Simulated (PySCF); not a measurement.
**C3H8B2O: core binding energies at several levels of theory**

How much do the core binding energies of C3H8B2O (`BOBC(=C)C`) depend on the level of theory, and what does each level cost?

Programs: PySCF 2.14.0, with density-fitted response routines of our own. Each step states its level of theory. These are calculated values for one molecule in the gas phase, unless marked as measured. Atoms count from 0, in the outputs and in this text.

### Step 1. The molecule as given

14 atoms, charge 0, multiplicity 1; geometry from: GFN2-xTB. The atoms were then displaced at random by about 0.01 Å, so the start is not that level's minimum.

Bonds of the start (Å): B0–O1 1.32, O1–B2 1.31, B2–C3 1.53, C3–C4 1.35, C3–C5 1.51, B0–H6 1.19, B0–H7 1.15, B2–H8 1.21, C4–H9 1.07, C4–H10 1.09, C5–H11 1.08, C5–H12 1.09, C5–H13 1.09.

### Step 2. Relaxing the molecule at PBE0-D3(BJ)/def2-SVP

The job: settings as JSON, then the geometry in Å.

```
{"job": {"xc": "PBE0", "basis": "def2-SVP", "d3": "d3bj", "grid": 1, "shake": 0.01, "kind": "geom"}, "charge": 0, "multiplicity": 1}
B      2.607410    -0.669850    -0.043490
O      1.630940     0.093900     0.417890
B      0.619240     0.806890     0.853310
C     -0.813960     0.388290     0.533090
C     -1.890760     1.081130     0.968930
C     -1.064670    -0.842600    -0.299700
H      3.054860    -0.409690    -1.110580
H      3.008290    -1.543060     0.590610
H      0.861310     1.776810     1.527780
H     -2.911650     0.806630     0.774330
H     -1.765590     1.970700     1.586330
H     -2.113320    -1.044160    -0.449590
H     -0.602170    -0.721610    -1.275160
H     -0.627090    -1.708470     0.198520
```

Run with:

```
$ OMP_NUM_THREADS=1 python probes_run.py task.json out
```

This one command runs all jobs of the session in turn.

What it wrote:

```text
step   0  E = -243.62904855  max force = 0.036861
step   1  E = -243.63480133  max force = 0.010223
step   2  E = -243.63510568  max force = 0.002864
step   3  E = -243.63519819  max force = 0.002956
step   4  E = -243.63527284  max force = 0.001112
step   5  E = -243.63530314  max force = 0.001066
step   6  E = -243.63533115  max force = 0.000283
step   7  E = -243.63535615  max force = 0.000249
step   8  E = -243.63536747  max force = 0.000166
optimisation converged
```

Wall time 47 s (1 thread of Arm Neoverse V1, shared host); peak memory 0.51 GiB.

Along the way:

```csv
step,energy from step 0 (eV),largest force component (eV/Å)
0,0.0000,1.8955
1,-0.1565,0.5257
2,-0.1648,0.1473
3,-0.1673,0.1520
4,-0.1694,0.0572
5,-0.1702,0.0548
6,-0.1710,0.0146
7,-0.1716,0.0128
8,-0.1719,0.0085
```

Distances of close pairs at the start and the end, largest changes first:

| bond | before (Å) | after (Å) | change (Å) |
| --- | --- | --- | --- |
| B0–H7 | 1.151 | 1.211 | +0.060 |
| O1–B2 | 1.312 | 1.344 | +0.032 |
| B2–C3 | 1.527 | 1.558 | +0.031 |
| B0–H6 | 1.186 | 1.211 | +0.025 |
| C5–H11 | 1.078 | 1.100 | +0.022 |
| C4–H9 | 1.075 | 1.097 | +0.022 |
| C5–H12 | 1.086 | 1.102 | +0.016 |
| C5–H13 | 1.091 | 1.103 | +0.012 |

The final coordinates are the input of the step that follows.

```
                         at the end point                value
rotational constants (GHz, main isotopes)  7.693, 2.125, 1.708
                        dipole moment (D)                 1.01
```

### Step 3. Core holes by ΔSCF: SCAN, X2C

The job: settings as JSON, then the geometry in Å.

```
{"job": {"kind": "xps"}, "charge": 0, "multiplicity": 1}
B      2.493519    -0.792911    -0.466036
O      1.482818    -0.096226     0.047746
B      0.434183     0.569241     0.560677
C     -1.019543     0.089898     0.272208
C     -2.019278     0.812905     0.808248
C     -1.267650    -1.125318    -0.572993
H      2.913123    -0.492370    -1.561851
H      2.960730    -1.704784     0.180201
H      0.662378     1.544110     1.243314
H     -3.074757     0.555733     0.657914
H     -1.810836     1.694675     1.422342
H     -2.340536    -1.321048    -0.717638
H     -0.802496    -1.018724    -1.566856
H     -0.816329    -2.022360    -0.117206
```

With the program's defaults for keys left out, this is: delta-SCF UKS SCAN, pcX-2 on the ionised atom, pcseg-1 elsewhere, spin-free X2C.

What it wrote:

```text
ground state, core basis on atom 0 (B), 155 functions
  cycle   1  E = -243.95641585  |g| = 6.56e-01
  cycle   2  E = -243.69823962  |g| = 1.30e+00
  cycle   3  E = -244.03939494  |g| = 2.34e-01
  cycle   4  E = -244.05215279  |g| = 5.24e-02
  cycle   5  E = -244.05269651  |g| = 3.28e-02
  cycle   6  E = -244.05298830  |g| = 1.17e-02
  cycle   7  E = -244.05302452  |g| = 2.31e-03
  cycle   8  E = -244.05302442  |g| = 8.17e-04
  cycle   9  E = -244.05302625  |g| = 2.21e-04
  E(ground) = -244.06698105 Eh
hole in B 1s of atom 0
  cycle   1  E = -236.41043393  |g| = 1.15e+00
  cycle   2  E = -234.64043560  |g| = 1.82e+00
  cycle   3  E = -236.49946199  |g| = 7.12e-01
  cycle   4  E = -236.76993574  |g| = 3.08e-01
  cycle   5  E = -236.77171405  |g| = 3.14e-01
  cycle   6  E = -236.81625544  |g| = 5.06e-02
  cycle   7  E = -236.81753443  |g| = 3.31e-02
  cycle   8  E = -236.81815788  |g| = 1.88e-02
  cycle   9  E = -236.81851761  |g| = 1.06e-02
  cycle  10  E = -236.81865748  |g| = 5.04e-03
  cycle  11  E = -236.81870835  |g| = 2.38e-03
  cycle  12  E = -236.81871882  |g| = 6.56e-04
  cycle  13  E = -236.81871945  |g| = 3.73e-04
  E(ion) = -236.83270923 Eh   <S^2> = 0.9113   hole on atom = 1.000   binding energy = 196.855 eV
ground state, core basis on atom 1 (O), 155 functions
  cycle   1  E = -244.08839756  |g| = 1.19e-01
  cycle   2  E = -244.08384975  |g| = 1.77e-01
  cycle   3  E = -244.08909576  |g| = 4.55e-02
  cycle   4  E = -244.08942260  |g| = 1.44e-02
  cycle   5  E = -244.08948355  |g| = 1.24e-03
  cycle   6  E = -244.08948386  |g| = 4.10e-04
  E(ground) = -244.09884518 Eh
hole in O 1s of atom 1
  cycle   1  E = -223.44799540  |g| = 2.23e+00
  cycle   2  E = -222.78251568  |g| = 2.25e+00
  cycle   3  E = -224.08098103  |g| = 6.03e-01
  cycle   4  E = -224.09644517  |g| = 5.07e-01
  cycle   5  E = -224.27152924  |g| = 9.08e-02
  cycle   6  E = -224.27606787  |g| = 4.23e-02
  cycle   7  E = -224.27699628  |g| = 9.83e-03
  cycle   8  E = -224.27705096  |g| = 2.82e-03
  cycle   9  E = -224.27705602  |g| = 8.60e-04
  cycle  10  E = -224.27705531  |g| = 4.09e-04
  E(ion) = -224.28764445 Eh   <S^2> = 0.7614   hole on atom = 1.000   binding energy = 539.090 eV
ground state, core basis on atom 2 (B), 155 functions
  cycle   1  E = -244.05039441  |g| = 1.30e-01
  cycle   2  E = -244.04193261  |g| = 2.44e-01
  cycle   3  E = -244.05306886  |g| = 1.69e-02
  cycle   4  E = -244.05307963  |g| = 1.44e-02
  cycle   5  E = -244.05313729  |g| = 4.51e-03
  cycle   6  E = -244.05314279  |g| = 5.88e-04
  cycle   7  E = -244.05314290  |g| = 1.48e-04
  E(ground) = -244.06690750 Eh
hole in B 1s of atom 2
  cycle   1  E = -236.41838163  |g| = 1.17e+00
  cycle   2  E = -234.94329679  |g| = 1.88e+00
  cycle   3  E = -236.70842206  |g| = 4.43e-01
  cycle   4  E = -236.81031156  |g| = 2.20e-01
  cycle   5  E = -236.81114594  |g| = 2.06e-01
  cycle   6  E = -236.83529847  |g| = 4.62e-02
  cycle   7  E = -236.83640651  |g| = 2.11e-02
  cycle   8  E = -236.83670820  |g| = 7.81e-03
  cycle   9  E = -236.83676493  |g| = 6.36e-03
  cycle  10  E = -236.83680328  |g| = 3.41e-03
  cycle  11  E = -236.83681917  |g| = 1.45e-03
  cycle  12  E = -236.83682200  |g| = 6.68e-04
  cycle  13  E = -236.83682207  |g| = 2.83e-04
  E(ion) = -236.85052859 Eh   <S^2> = 0.8314   hole on atom = 1.000   binding energy = 196.368 eV
ground state, core basis on atom 3 (C), 155 functions
  cycle   1  E = -244.06014836  |g| = 5.79e-02
  cycle   2  E = -244.05988975  |g| = 3.55e-02
  cycle   3  E = -244.05964170  |g| = 4.61e-02
  cycle   4  E = -244.06022710  |g| = 4.38e-03
  cycle   5  E = -244.06023067  |g| = 6.61e-04
  cycle   6  E = -244.06022978  |g| = 3.31e-04
  E(ground) = -244.07282800 Eh
hole in C 1s of atom 3
  cycle   1  E = -232.81559613  |g| = 1.51e+00
  cycle   2  E = -230.39399813  |g| = 2.27e+00
  cycle   3  E = -233.03548709  |g| = 7.12e-01
  cycle   4  E = -233.30840019  |g| = 4.27e-01
  cycle   5  E = -233.37644155  |g| = 2.03e-01
  cycle   6  E = -233.39580917  |g| = 4.77e-02
  cycle   7  E = -233.39665183  |g| = 2.17e-02
  cycle   8  E = -233.39689351  |g| = 8.93e-03
  cycle   9  E = -233.39698002  |g| = 4.85e-03
  cycle  10  E = -233.39703275  |g| = 3.44e-03
  cycle  11  E = -233.39707287  |g| = 2.49e-03
  cycle  12  E = -233.39710074  |g| = 1.22e-03
  cycle  13  E = -233.39710808  |g| = 5.73e-04
  cycle  14  E = -233.39710879  |g| = 3.14e-04
  E(ion) = -233.40838846 Eh   <S^2> = 0.8240   hole on atom = 1.000   binding energy = 290.194 eV
ground state, core basis on atom 4 (C), 155 functions
  cycle   1  E = -244.05944362  |g| = 6.15e-02
  cycle   2  E = -244.05862173  |g| = 6.19e-02
  cycle   3  E = -244.05918122  |g| = 4.12e-02
  cycle   4  E = -244.05964870  |g| = 7.47e-03
  cycle   5  E = -244.05966019  |g| = 1.66e-03
  cycle   6  E = -244.05966103  |g| = 3.52e-04
  E(ground) = -244.07212186 Eh
hole in C 1s of atom 4
  cycle   1  E = -232.80463584  |g| = 1.50e+00
  cycle   2  E = -230.99010336  |g| = 2.11e+00
  cycle   3  E = -233.12353541  |g| = 6.42e-01
  cycle   4  E = -233.31057355  |g| = 4.21e-01
  cycle   5  E = -233.38322940  |g| = 1.66e-01
  cycle   6  E = -233.39378689  |g| = 5.97e-02
  cycle   7  E = -233.39509335  |g| = 2.07e-02
  cycle   8  E = -233.39530651  |g| = 6.33e-03
  cycle   9  E = -233.39533744  |g| = 2.98e-03
  cycle  10  E = -233.39534633  |g| = 1.41e-03
  cycle  11  E = -233.39534984  |g| = 5.13e-04
  cycle  12  E = -233.39535066  |g| = 2.68e-04
  E(ion) = -233.40701269 Eh   <S^2> = 0.7908   hole on atom = 1.000   binding energy = 290.212 eV
ground state, core basis on atom 5 (C), 155 functions
  cycle   1  E = -244.05832673  |g| = 5.82e-02
  cycle   2  E = -244.05803193  |g| = 3.74e-02
  cycle   3  E = -244.05789915  |g| = 4.28e-02
  cycle   4  E = -244.05842160  |g| = 7.81e-03
  cycle   5  E = -244.05843544  |g| = 9.74e-04
  cycle   6  E = -244.05843616  |g| = 3.35e-04
  E(ground) = -244.07049881 Eh
hole in C 1s of atom 5
  cycle   1  E = -232.81383099  |g| = 1.50e+00
  cycle   2  E = -232.19087312  |g| = 1.77e+00
  cycle   3  E = -233.29213321  |g| = 4.10e-01
  cycle   4  E = -233.30603180  |g| = 3.36e-01
  cycle   5  E = -233.37144661  |g| = 5.53e-02
  cycle   6  E = -233.37256451  |g| = 2.95e-02
  cycle   7  E = -233.37289061  |g| = 1.19e-02
  cycle   8  E = -233.37293691  |g| = 5.56e-03
  cycle   9  E = -233.37295472  |g| = 1.31e-03
  cycle  10  E = -233.37295783  |g| = 7.74e-04
  cycle  11  E = -233.37295872  |g| = 4.86e-04
  E(ion) = -233.38396289 Eh   <S^2> = 0.7677   hole on atom = 1.000   binding energy = 290.795 eV
```

Run time: 45 s. Hardware: 1 thread of Arm Neoverse V1, shared host; peak memory 0.54 GiB.

The holes in one table. −ε is the ground-state orbital energy:

```csv
hole,stands for,environment,ΔSCF (eV),−ε (eV),⟨S²⟩
B1s on B0,B0,"boron bonded to O, 2 H",196.85 (doubtful),181.0,0.911
O1s on O1,O1,oxygen bonded to 2 B,539.09,517.6,0.761
B1s on B2,B2,"boron bonded to C, O, H",196.37,180.8,0.831
C1s on C3,C3,fully substituted alkene carbon,290.19,273.6,0.824
C1s on C4,C4,terminal =CH2 carbon,290.21,273.9,0.791
C1s on C5,C5,allylic methyl carbon,290.80,273.6,0.768
```

Doubtful: the ion did not converge, its hole moved, or its ⟨S²⟩ is well above 0.75.

### Step 4. Core holes by ΔSCF: B3LYP, X2C

Settings changed since step 3:

```diff
@@ -1,2 +1,2 @@
-{"job": {"kind": "xps"}, "charge": 0, "multiplicity": 1}
+{"job": {"kind": "xps", "xc": "B3LYP"}, "charge": 0, "multiplicity": 1}
 B      2.493519    -0.792911    -0.466036
```

Method: delta-SCF UKS B3LYP, pcX-2 on the ionised atom, pcseg-1 elsewhere, spin-free X2C.

What it wrote:

```text
ground state, core basis on atom 0 (B), 155 functions
  cycle   1  E = -244.12034132  |g| = 6.30e-01
  cycle   2  E = -243.93470191  |g| = 1.16e+00
  cycle   3  E = -244.19894557  |g| = 1.37e-01
  cycle   4  E = -244.20300711  |g| = 4.51e-02
  cycle   5  E = -244.20352196  |g| = 1.51e-02
  cycle   6  E = -244.20357631  |g| = 6.15e-03
  cycle   7  E = -244.20358653  |g| = 5.98e-04
  cycle   8  E = -244.20358756  |g| = 1.27e-04
  E(ground) = -244.20397227 Eh
hole in B 1s of atom 0
  cycle   1  E = -236.54528184  |g| = 1.15e+00
  cycle   2  E = -234.90480062  |g| = 1.76e+00
  cycle   3  E = -236.68410668  |g| = 6.58e-01
  cycle   4  E = -236.91527446  |g| = 2.61e-01
  cycle   5  E = -236.93265235  |g| = 2.26e-01
  cycle   6  E = -236.95237195  |g| = 4.05e-02
  cycle   7  E = -236.95319466  |g| = 2.02e-02
  cycle   8  E = -236.95341520  |g| = 9.82e-03
  cycle   9  E = -236.95350690  |g| = 4.38e-03
  cycle  10  E = -236.95355483  |g| = 2.38e-03
  cycle  11  E = -236.95358488  |g| = 9.74e-04
  cycle  12  E = -236.95358984  |g| = 2.09e-04
  E(ion) = -236.95402332 Eh   <S^2> = 0.8005   hole on atom = 1.000   binding energy = 197.281 eV
ground state, core basis on atom 1 (O), 155 functions
  cycle   1  E = -244.23526132  |g| = 7.03e-02
  cycle   2  E = -244.23481546  |g| = 6.10e-02
  cycle   3  E = -244.23522815  |g| = 3.75e-02
  cycle   4  E = -244.23546735  |g| = 3.60e-03
  cycle   5  E = -244.23547135  |g| = 1.17e-03
  cycle   6  E = -244.23547130  |g| = 1.27e-04
  E(ground) = -244.23612089 Eh
hole in O 1s of atom 1
  cycle   1  E = -223.60730856  |g| = 2.24e+00
  cycle   2  E = -223.20240391  |g| = 2.17e+00
  cycle   3  E = -224.34867747  |g| = 4.21e-01
  cycle   4  E = -224.35473563  |g| = 3.53e-01
  cycle   5  E = -224.43288289  |g| = 4.63e-02
  cycle   6  E = -224.43378398  |g| = 2.14e-02
  cycle   7  E = -224.43401935  |g| = 3.36e-03
  cycle   8  E = -224.43402456  |g| = 8.38e-04
  cycle   9  E = -224.43402542  |g| = 2.35e-04
  E(ion) = -224.43472495 Eh   <S^2> = 0.7565   hole on atom = 1.000   binding energy = 538.823 eV
ground state, core basis on atom 2 (B), 155 functions
  cycle   1  E = -244.20279226  |g| = 7.38e-02
  cycle   2  E = -244.20100157  |g| = 1.20e-01
  cycle   3  E = -244.20356353  |g| = 9.51e-03
  cycle   4  E = -244.20357375  |g| = 5.48e-03
  cycle   5  E = -244.20358242  |g| = 1.44e-03
  cycle   6  E = -244.20358321  |g| = 2.07e-04
  E(ground) = -244.20399082 Eh
hole in B 1s of atom 2
  cycle   1  E = -236.55269510  |g| = 1.17e+00
  cycle   2  E = -235.48468106  |g| = 1.72e+00
  cycle   3  E = -236.87664983  |g| = 3.96e-01
  cycle   4  E = -236.94765076  |g| = 2.13e-01
  cycle   5  E = -236.96304105  |g| = 1.35e-01
  cycle   6  E = -236.97226004  |g| = 2.15e-02
  cycle   7  E = -236.97245692  |g| = 9.84e-03
  cycle   8  E = -236.97251418  |g| = 2.71e-03
  cycle   9  E = -236.97252930  |g| = 1.56e-03
  cycle  10  E = -236.97253457  |g| = 9.62e-04
  cycle  11  E = -236.97253753  |g| = 3.19e-04
  E(ion) = -236.97296274 Eh   <S^2> = 0.7735   hole on atom = 1.000   binding energy = 196.766 eV
ground state, core basis on atom 3 (C), 155 functions
  cycle   1  E = -244.20846423  |g| = 4.44e-02
  cycle   2  E = -244.20831204  |g| = 3.23e-02
  cycle   3  E = -244.20843424  |g| = 2.31e-02
  cycle   4  E = -244.20855550  |g| = 3.62e-03
  cycle   5  E = -244.20855992  |g| = 5.45e-04
  cycle   6  E = -244.20855925  |g| = 1.94e-04
  E(ground) = -244.20875313 Eh
hole in C 1s of atom 3
  cycle   1  E = -232.96951229  |g| = 1.52e+00
  cycle   2  E = -231.55798378  |g| = 2.13e+00
  cycle   3  E = -233.42929832  |g| = 4.19e-01
  cycle   4  E = -233.47441144  |g| = 3.73e-01
  cycle   5  E = -233.53643218  |g| = 9.80e-02
  cycle   6  E = -233.54024212  |g| = 2.88e-02
  cycle   7  E = -233.54060395  |g| = 1.04e-02
  cycle   8  E = -233.54068919  |g| = 4.15e-03
  cycle   9  E = -233.54072771  |g| = 2.44e-03
  cycle  10  E = -233.54075203  |g| = 1.02e-03
  cycle  11  E = -233.54075526  |g| = 3.61e-04
  E(ion) = -233.54092086 Eh   <S^2> = 0.7760   hole on atom = 1.000   binding energy = 290.287 eV
ground state, core basis on atom 4 (C), 155 functions
  cycle   1  E = -244.20827393  |g| = 4.45e-02
  cycle   2  E = -244.20805100  |g| = 3.47e-02
  cycle   3  E = -244.20818453  |g| = 2.58e-02
  cycle   4  E = -244.20835952  |g| = 2.34e-03
  cycle   5  E = -244.20836086  |g| = 5.20e-04
  cycle   6  E = -244.20836065  |g| = 9.89e-05
  E(ground) = -244.20867536 Eh
hole in C 1s of atom 4
  cycle   1  E = -232.95628081  |g| = 1.51e+00
  cycle   2  E = -231.51923257  |g| = 2.05e+00
  cycle   3  E = -233.38898634  |g| = 4.94e-01
  cycle   4  E = -233.47732754  |g| = 3.67e-01
  cycle   5  E = -233.53233530  |g| = 1.08e-01
  cycle   6  E = -233.53641479  |g| = 3.84e-02
  cycle   7  E = -233.53703081  |g| = 8.49e-03
  cycle   8  E = -233.53707920  |g| = 2.78e-03
  cycle   9  E = -233.53708991  |g| = 1.50e-03
  cycle  10  E = -233.53709460  |g| = 7.43e-04
  cycle  11  E = -233.53709566  |g| = 3.19e-04
  E(ion) = -233.53744676 Eh   <S^2> = 0.7718   hole on atom = 1.000   binding energy = 290.379 eV
ground state, core basis on atom 5 (C), 155 functions
  cycle   1  E = -244.20701024  |g| = 4.18e-02
  cycle   2  E = -244.20698353  |g| = 1.64e-02
  cycle   3  E = -244.20697297  |g| = 1.72e-02
  cycle   4  E = -244.20704492  |g| = 3.99e-03
  cycle   5  E = -244.20704959  |g| = 2.44e-04
  E(ground) = -244.20711718 Eh
hole in C 1s of atom 5
  cycle   1  E = -232.96506201  |g| = 1.51e+00
  cycle   2  E = -232.49192673  |g| = 1.69e+00
  cycle   3  E = -233.47146674  |g| = 3.13e-01
  cycle   4  E = -233.48991466  |g| = 2.22e-01
  cycle   5  E = -233.51596026  |g| = 2.95e-02
  cycle   6  E = -233.51633377  |g| = 1.16e-02
  cycle   7  E = -233.51639377  |g| = 3.68e-03
  cycle   8  E = -233.51639926  |g| = 1.85e-03
  cycle   9  E = -233.51640161  |g| = 5.47e-04
  cycle  10  E = -233.51640260  |g| = 1.99e-04
  E(ion) = -233.51638795 Eh   <S^2> = 0.7597   hole on atom = 1.000   binding energy = 290.910 eV
```

Run time: 50 s. Hardware: 1 thread of Arm Neoverse V1, shared host; peak memory 0.61 GiB.

Binding energies by hole, beside the orbital energy of the ground state; the difference holds orbital relaxation and, for a density functional, its self-interaction error:

| hole | stands for | environment | ΔSCF (eV) | −ε (eV) | ⟨S²⟩ |
| --- | --- | --- | --- | --- | --- |
| B1s on B0 | B0 | boron bonded to O, 2 H | 197.28 | 184.7 | 0.800 |
| O1s on O1 | O1 | oxygen bonded to 2 B | 538.82 | 521.9 | 0.756 |
| B1s on B2 | B2 | boron bonded to C, O, H | 196.77 | 184.5 | 0.774 |
| C1s on C3 | C3 | fully substituted alkene carbon | 290.29 | 276.9 | 0.776 |
| C1s on C4 | C4 | terminal =CH2 carbon | 290.38 | 277.3 | 0.772 |
| C1s on C5 | C5 | allylic methyl carbon | 290.91 | 277.0 | 0.760 |

[end of part 1 of 4]
